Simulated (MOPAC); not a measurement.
**PM6-D3H4X (COSMO acetone) run of C2H6FGeI (SMILES FC(I)[CH2][GeH3])**

We compute a geometry optimisation of C2H6FGeI. The job is set up through an ASE script.

The results are computed with MOPAC 23.2.5.

4 further runs of the same task are left out: 2 that didn't finish, 2 set aside as unsound or not needed.

### 1 The system as given

C2H6FGeI: 11 atoms, total charge 0, spin state singlet. SMILES: `FC(I)[CH2][GeH3]`. The shape comes from a force field and isn't a relaxed structure. This is one conformer, not always the lowest. The run starts from this shape.

Bond lengths: F1–C2 1.338 Å, C2–I3 2.129 Å, C2–C4 1.569 Å, C4–Ge5 1.946 Å, C2–H6 1.129 Å, C4–H7 1.138 Å, C4–H8 1.080 Å, Ge5–H9 1.566 Å, Ge5–H10 1.526 Å, Ge5–H11 1.527 Å. Some angles: F1–C2–I3 108.4°, F1–C2–C4 110.2°, I3–C2–C4 110.8°, C2–C4–Ge5 110.0°, F1–C2–H6 110.9°, I3–C2–H6 108.4°, C4–C2–H6 108.1°, C2–C4–H7 105.7°, C2–C4–H8 110.7°, Ge5–C4–H7 108.2°.

### 2 A structure relaxation at PM6-D3H4X (COSMO acetone)

Input file mol.xyz:

```xyz
11

F     -1.925200     0.395300     0.229700
C     -0.793500     0.585000     0.917800
I     -1.228700     0.384900     2.992400
C      0.292100    -0.456500     0.473600
Ge     0.685000    -0.242500    -1.420500
H     -0.381000     1.620600     0.737900
H     -0.181800    -1.480100     0.624800
H      1.183300    -0.359700     1.075400
H      1.290700     1.193700    -1.570500
H     -0.587800    -0.388300    -2.250000
H      1.712400    -1.309600    -1.789900
```

Input file mopac_ase.py:

```python
from ase.calculators.mopac import MOPAC
from ase.optimize import BFGS
from ase.io import read

atoms = read("mol.xyz")
mopac = MOPAC(label="job", method="PM6-D3H4X", task="1SCF GRADIENTS EPS=20.5 AUX(PRECISION=6) THREADS=1")
atoms.calc = mopac
opt = BFGS(atoms, trajectory="opt.traj")
done = opt.run(fmax=0.05, steps=80)
print("converged:", done)
epot = atoms.get_potential_energy()
print(f"heat of formation: {epot:.6f} eV")
print("forces (eV/A):")
for sym, f in zip(atoms.get_chemical_symbols(), atoms.get_forces()):
    print(f"{sym:2s} {f[0]:10.5f} {f[1]:10.5f} {f[2]:10.5f}")
print("final positions (A):")
for atom in atoms:
    print(f"{atom.symbol:2s} {atom.x:11.6f} {atom.y:11.6f} {atom.z:11.6f}")
```

Command:

```sh
export ASE_MOPAC_COMMAND="mopac PREFIX.mop > /dev/null 2>&1"
python mopac_ase.py
```

Log:

```text
Step          Energy          fmax
BFGS:    0        -1.093531        2.841782
BFGS:    1        -1.256191        1.025623
BFGS:    2        -1.287149        0.409724
BFGS:    3        -1.296183        0.294397
BFGS:    4        -1.302962        0.169449
BFGS:    5        -1.305354        0.144685
BFGS:    6        -1.307272        0.096282
BFGS:    7        -1.308925        0.087292
BFGS:    8        -1.309284        0.077054
BFGS:    9        -1.309616        0.051867
BFGS:   10        -1.309901        0.049316
converged: True
heat of formation: -1.309901 eV
forces (eV/A):
F    -0.02734   -0.00605    0.00966
C    -0.01030   -0.01628   -0.01617
I    -0.02152    0.00674    0.04386
C     0.03100    0.00814   -0.03067
Ge   -0.00558   -0.01303    0.00088
H     0.01829   -0.00498    0.02646
H    -0.01920    0.01685   -0.02153
H     0.01467    0.01465   -0.00561
H     0.01174   -0.01376   -0.02273
H     0.01805   -0.00632   -0.00019
H    -0.00981    0.01402    0.01605
final positions (A):
F    -1.931280    0.420033    0.251965
C    -0.736523    0.580888    0.873360
I    -1.253585    0.393943    3.032789
C     0.243665   -0.463794    0.470255
Ge    0.703276   -0.229083   -1.443816
H    -0.424228    1.642896    0.757875
H    -0.146299   -1.503389    0.617861
H     1.187228   -0.371369    1.067798
H     1.288653    1.174552   -1.579260
H    -0.587198   -0.387666   -2.244456
H     1.721791   -1.314210   -1.783672
```

The calculator wrote job.mop:

```
PM6-D3H4X 1SCF GRADIENTS EPS=20.5 AUX(PRECISION=6) THREADS=1 DISP RELSCF=0.0001 
Title: ASE calculation

 F  -1.9312800097947749 1 0.420033450750714 1 0.251965350316889 1
 C  -0.7365226924235126 1 0.5808877386766117 1 0.873360241578253 1
 I  -1.253585284287261 1 0.3939427405514627 1 3.032789119036355 1
 C  0.24366521591032483 1 -0.4637944054553766 1 0.47025538263302513 1
 Ge 0.7032762451354753 1 -0.22908277071348268 1 -1.4438161135988536 1
 H  -0.42422765993647427 1 1.6428955695923197 1 0.7578747834438913 1
 H  -0.1462988351827777 1 -1.5033892604234445 1 0.6178610627379876 1
 H  1.1872275190640005 1 -0.3713686282215816 1 1.0677977794024271 1
 H  1.288652547345717 1 1.1745519588512867 1 -1.5792598117054861 1
 H  -0.5871984310057398 1 -0.3876664101351987 1 -2.24445587403181 1
 H  1.7217913846617452 1 -1.3142099841017099 1 -1.7836719127922787 1
```

Run time: 1.5 s. Hardware: 1 thread of Arm Neoverse N1, shared host.

The path in brief:

```tsv
step	energy from the first frame kept (eV)	largest force (eV/Å)
0	0.0000	2.8418
1	-0.1627	1.0256
2	-0.1936	0.4097
3	-0.2027	0.2944
4	-0.2094	0.1694
5	-0.2118	0.1447
6	-0.2137	0.0963
7	-0.2154	0.0873
8	-0.2158	0.0771
9	-0.2161	0.0519
10	-0.2164	0.0493
```

After the run. Bond lengths: F1–C2 1.356 Å, C2–I3 2.228 Å, C2–C4 1.488 Å, C4–Ge5 1.982 Å, C2–H6 1.113 Å, C4–H7 1.120 Å, C4–H8 1.121 Å, Ge5–H9 1.527 Å, Ge5–H10 1.527 Å, Ge5–H11 1.527 Å. Some angles: F1–C2–I3 103.3°, F1–C2–C4 111.9°, I3–C2–C4 110.9°, C2–C4–Ge5 109.3°, F1–C2–H6 108.2°, I3–C2–H6 104.2°, C4–C2–H6 117.2°, C2–C4–H7 112.7°, C2–C4–H8 110.6°, Ge5–C4–H7 108.5°.

### 3 Outcome

Level: PM6-D3H4X (COSMO acetone).

```
               quantity           value
total energy at the end    -41.39341 Eh
          dipole moment          3.78 D
            HOMO energy       -10.17 eV
            LUMO energy        -1.38 eV
          HOMO–LUMO gap         8.79 eV
      dispersion energy    -4.50 kJ/mol
      heat of formation  -30.2 kcal/mol
```

**Reading.** At the final geometry: Bond lengths: F1–C2 1.356 Å, C2–I3 2.228 Å, C2–C4 1.488 Å, C4–Ge5 1.982 Å, C2–H6 1.113 Å, C4–H7 1.120 Å, C4–H8 1.121 Å, Ge5–H9 1.527 Å, Ge5–H10 1.527 Å, Ge5–H11 1.527 Å. Some angles: F1–C2–I3 103.3°, F1–C2–C4 111.9°, I3–C2–C4 110.9°, C2–C4–Ge5 109.3°, F1–C2–H6 108.2°, I3–C2–H6 104.2°, C4–C2–H6 117.2°, C2–C4–H7 112.7°, C2–C4–H8 110.6°, Ge5–C4–H7 108.5°. The optimisation took 10 steps and changed the energy by -0.216 eV.
